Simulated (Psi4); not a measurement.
**U-wB97M-V/def2-TZVPD (density fitting, sweep point 4) run of BCl2O (SMILES [O]B(Cl)Cl)**

Aim: the vertical ionisation energy of BCl2O at U-wB97M-V/def2-TZVPD (density fitting, sweep point 4), from 2 runs. 

The calculation is run with Psi4 1.11.

**1. The molecule**

The species is BCl2O (4 atoms), meant as a doublet with charge 0. SMILES: `[O]B(Cl)Cl`. Geometry: relaxed at PBE0-D4/def2-TZVP.

Bond lengths: O1–B2 1.328 Å, B2–Cl3 1.744 Å, B2–Cl4 1.744 Å. Angles: O1–B2–Cl3 117.7°, O1–B2–Cl4 117.7°, Cl3–B2–Cl4 124.6°.

**2. A single-point energy at U-wB97M-V/def2-TZVPD (density fitting, sweep point 4)**

Input file calc.py:

```python
import psi4

psi4.set_memory('1600 MB')
psi4.set_num_threads(1)
psi4.set_output_file('psi4.out', False)

molecule = psi4.geometry("""
0 2
O      0.159300    -1.173100    -0.780100
B      0.021500    -0.075700    -0.045700
Cl    -1.514200     0.187800     0.737800
Cl     1.388900     1.000900     0.067700
symmetry c1
""")

psi4.set_options(dict(reference='uks', puream=True, scf_type='df', dft_radial_points=99, dft_spherical_points=590, maxiter=100))

E, wfn = psi4.energy("wb97m-v/def2-TZVPD", return_wfn=True)
print(f'total energy {E:.8f} hartree = {E * 27.211386:.5f} eV')
for k, v in sorted(psi4.core.scalar_variables().items()):
    print(f'{k:45s} {v:18.10f}')
```

The run is started by

```console
python calc.py
```

psi4.out:

```text
[...]
  Running in c1 symmetry.
[...]
  Nuclear repulsion =  171.614520346409535
[...]
  Multiplicity = 2
[...]
  Nalpha       = 24
  Nbeta        = 23
[...]
    Number of basis functions: 169
[...]
   @DF-UKS iter   1: -1020.19732887765167   -2.09843e-01   4.79124e-03 DIIS/ADIIS
[...]
   @DF-UKS iter  12: -1020.53044965965057   -6.28735e-08   1.51948e-07 DIIS
[...]
   @S^2 Observed:                7.548909090E-01
[...]
    Orbital Energies [Eh]
    ---------------------
    Alpha Occupied:
       1A   -101.902477     2A   -101.902474     3A    -19.441546
       4A     -9.676349     5A     -9.676344     6A     -7.379389
       7A     -7.379388     8A     -7.373888     9A     -7.373886
      10A     -7.373547    11A     -7.373546    12A     -7.028573
      13A     -1.199466    14A     -1.001912    15A     -0.978982
      16A     -0.648834    17A     -0.617066    18A     -0.583399
      19A     -0.559065    20A     -0.498971    21A     -0.468163
      22A     -0.467340    23A     -0.452684    24A     -0.437936
    Alpha Virtual:
      25A      0.017423    26A      0.041025    27A      0.048396
[...]
  @DF-UKS Final Energy: -1020.53044965965057
   => Energetics <=
    Nuclear Repulsion Energy =            171.6145203464095346
    One-Electron Energy =               -1748.3878373758352609
    Two-Electron Energy =                 608.8628651481329825
    DFT Exchange-Correlation Energy =     -52.8139413904170070
    Empirical Dispersion Energy =           0.0000000000000000
    VV10 Nonlocal Energy =                  0.1939436120590634
    Total Energy =                      -1020.5304496596505714
[...]
 Multipole Moments:
 ------------------------------------------------------------------------------------
     Multipole            Electronic (a.u.)      Nuclear  (a.u.)        Total (a.u.)
 ------------------------------------------------------------------------------------
 L = 1.  Multiply by 2.5417464519 to convert [e a0] to [Debye]
 Dipole X            :         -0.0733575            0.0491758           -0.0241817
 Dipole Y            :          0.5841735           -0.3916392            0.1925343
 Dipole Z            :          0.3909229           -0.2620850            0.1288378
 Magnitude           :                                                    0.2329236
[...]
```

Standard output:

```text
total energy -1020.53044966 hartree = -27770.04799 eV
CURRENT ENERGY                                  -1020.5304496597
CURRENT REFERENCE ENERGY                        -1020.5304496597
DD SOLVATION ENERGY                                 0.0000000000
DFT FUNCTIONAL TOTAL ENERGY                     -1020.5304496597
DFT TOTAL ENERGY                                -1020.5304496597
DFT VV10 ENERGY                                     0.1939436121
DFT XC ENERGY                                     -52.8139413904
GRID ELECTRONS ALPHA                               23.9999999630
GRID ELECTRONS BETA                                22.9999999468
GRID ELECTRONS TOTAL                               46.9999999098
NUCLEAR REPULSION ENERGY                          171.6145203464
ONE-ELECTRON ENERGY                             -1748.3878373758
PCM POLARIZATION ENERGY                             0.0000000000
PE ENERGY                                           0.0000000000
SCF ITERATION ENERGY                            -1020.5304496597
SCF ITERATIONS                                     12.0000000000
SCF TOTAL ENERGY                                -1020.5304496597
TWO-ELECTRON ENERGY                               608.8628651481
XC GRID RADIAL POINTS                              99.0000000000
XC GRID SPHERICAL POINTS                          590.0000000000
XC GRID TOTAL POINTS                           226414.0000000000
```

Wall time 98 s (1 thread of Intel Xeon Platinum 8488C (Sapphire Rapids), shared host); peak memory 1.2 GiB.

**3. The singlet cation at the same level**

Input file bcl2o.py:

```python
import psi4

psi4.set_memory(1600000000)
psi4.set_num_threads(1)
psi4.set_output_file('output.dat', False)

mol = psi4.geometry("""
1 1
O      0.159300    -1.173100    -0.780100
B      0.021500    -0.075700    -0.045700
Cl    -1.514200     0.187800     0.737800
Cl     1.388900     1.000900     0.067700
symmetry c1
""")

psi4.set_options(dict(basis='def2-TZVPD', reference='rks', puream=True, scf_type='df', dft_radial_points=99, dft_spherical_points=590))

e_tot, wfn = psi4.energy('WB97M-V', return_wfn=True)
print(f'total energy {e_tot:.8f} hartree = {e_tot * 27.211386:.5f} eV')
```

The run is started by

```console
python bcl2o.py
```

output.dat:

```text
[...]
  Running in c1 symmetry.
[...]
  Nuclear repulsion =  171.614520346409535
[...]
  Multiplicity = 1
[...]
  Nalpha       = 23
  Nbeta        = 23
[...]
    Number of basis functions: 169
[...]
   @DF-RKS iter   1: -1019.70544538221270    2.82041e-01   4.71336e-03 DIIS/ADIIS
[...]
   @DF-RKS iter  11: -1020.05002636552479   -4.84916e-08   4.01436e-07 DIIS
[...]
    Orbital Energies [Eh]
    ---------------------
    Doubly Occupied:
       1A   -102.189417     2A   -102.189405     3A    -19.737206
       4A     -9.958890     5A     -9.958881     6A     -7.662214
       7A     -7.662206     8A     -7.657633     9A     -7.657625
      10A     -7.654573    11A     -7.654564    12A     -7.287410
      13A     -1.443133    14A     -1.259005    15A     -1.237549
      16A     -0.897955    17A     -0.834717    18A     -0.828450
      19A     -0.807244    20A     -0.716964    21A     -0.702602
      22A     -0.701038    23A     -0.700234
[...]
  @DF-RKS Final Energy: -1020.05002636552479
   => Energetics <=
    Nuclear Repulsion Energy =            171.6145203464095346
    One-Electron Energy =               -1735.6202058988908448
    Two-Electron Energy =                 596.3461701831632809
    DFT Exchange-Correlation Energy =     -52.5817446571481852
    Empirical Dispersion Energy =           0.0000000000000000
    VV10 Nonlocal Energy =                  0.1912336609414070
    Total Energy =                      -1020.0500263655247863
[...]
 Multipole Moments:
 ------------------------------------------------------------------------------------
     Multipole            Electronic (a.u.)      Nuclear  (a.u.)        Total (a.u.)
 ------------------------------------------------------------------------------------
 L = 1.  Multiply by 2.5417464519 to convert [e a0] to [Debye]
 Dipole X            :         -0.0777232            0.0491758           -0.0285474
 Dipole Y            :          0.6178160           -0.3916392            0.2261768
 Dipole Z            :          0.4134932           -0.2620850            0.1514081
 Magnitude           :                                                    0.2736701
[...]
```

The script printed:

```text
total energy -1020.05002637 hartree = -27756.97501 eV
```

Run time: 1.7 min. Hardware: 1 thread of Intel Xeon Platinum 8488C (Sapphire Rapids), shared host; peak memory 1.2 GiB.

**4. Results**

Level: U-wB97M-V/def2-TZVPD (density fitting, sweep point 4).

| quantity | value |
| --- | --- |
| doublet BCl2O: total energy | -1020.53045 Eh |
| doublet BCl2O: dipole moment | 0.59 D |
| doublet BCl2O: HOMO energy (highest over α and β) | -11.92 eV |
| doublet BCl2O: LUMO energy (lowest over α and β) | -3.32 eV |
| doublet BCl2O: ⟨S²⟩ | 0.755 |
| singlet cation: total energy | -1020.05003 Eh |
| singlet cation: HOMO energy | -19.05 eV |
| singlet cation: LUMO energy | -12.73 eV |
| singlet cation: HOMO–LUMO gap | 6.32 eV |
| vertical ionisation energy (to the singlet cation) | 13.073 eV |

In words: The vertical ionisation energy comes to 13.07 eV (1261 kJ/mol). Only the singlet of the ionised species was computed; a triplet could lie lower.
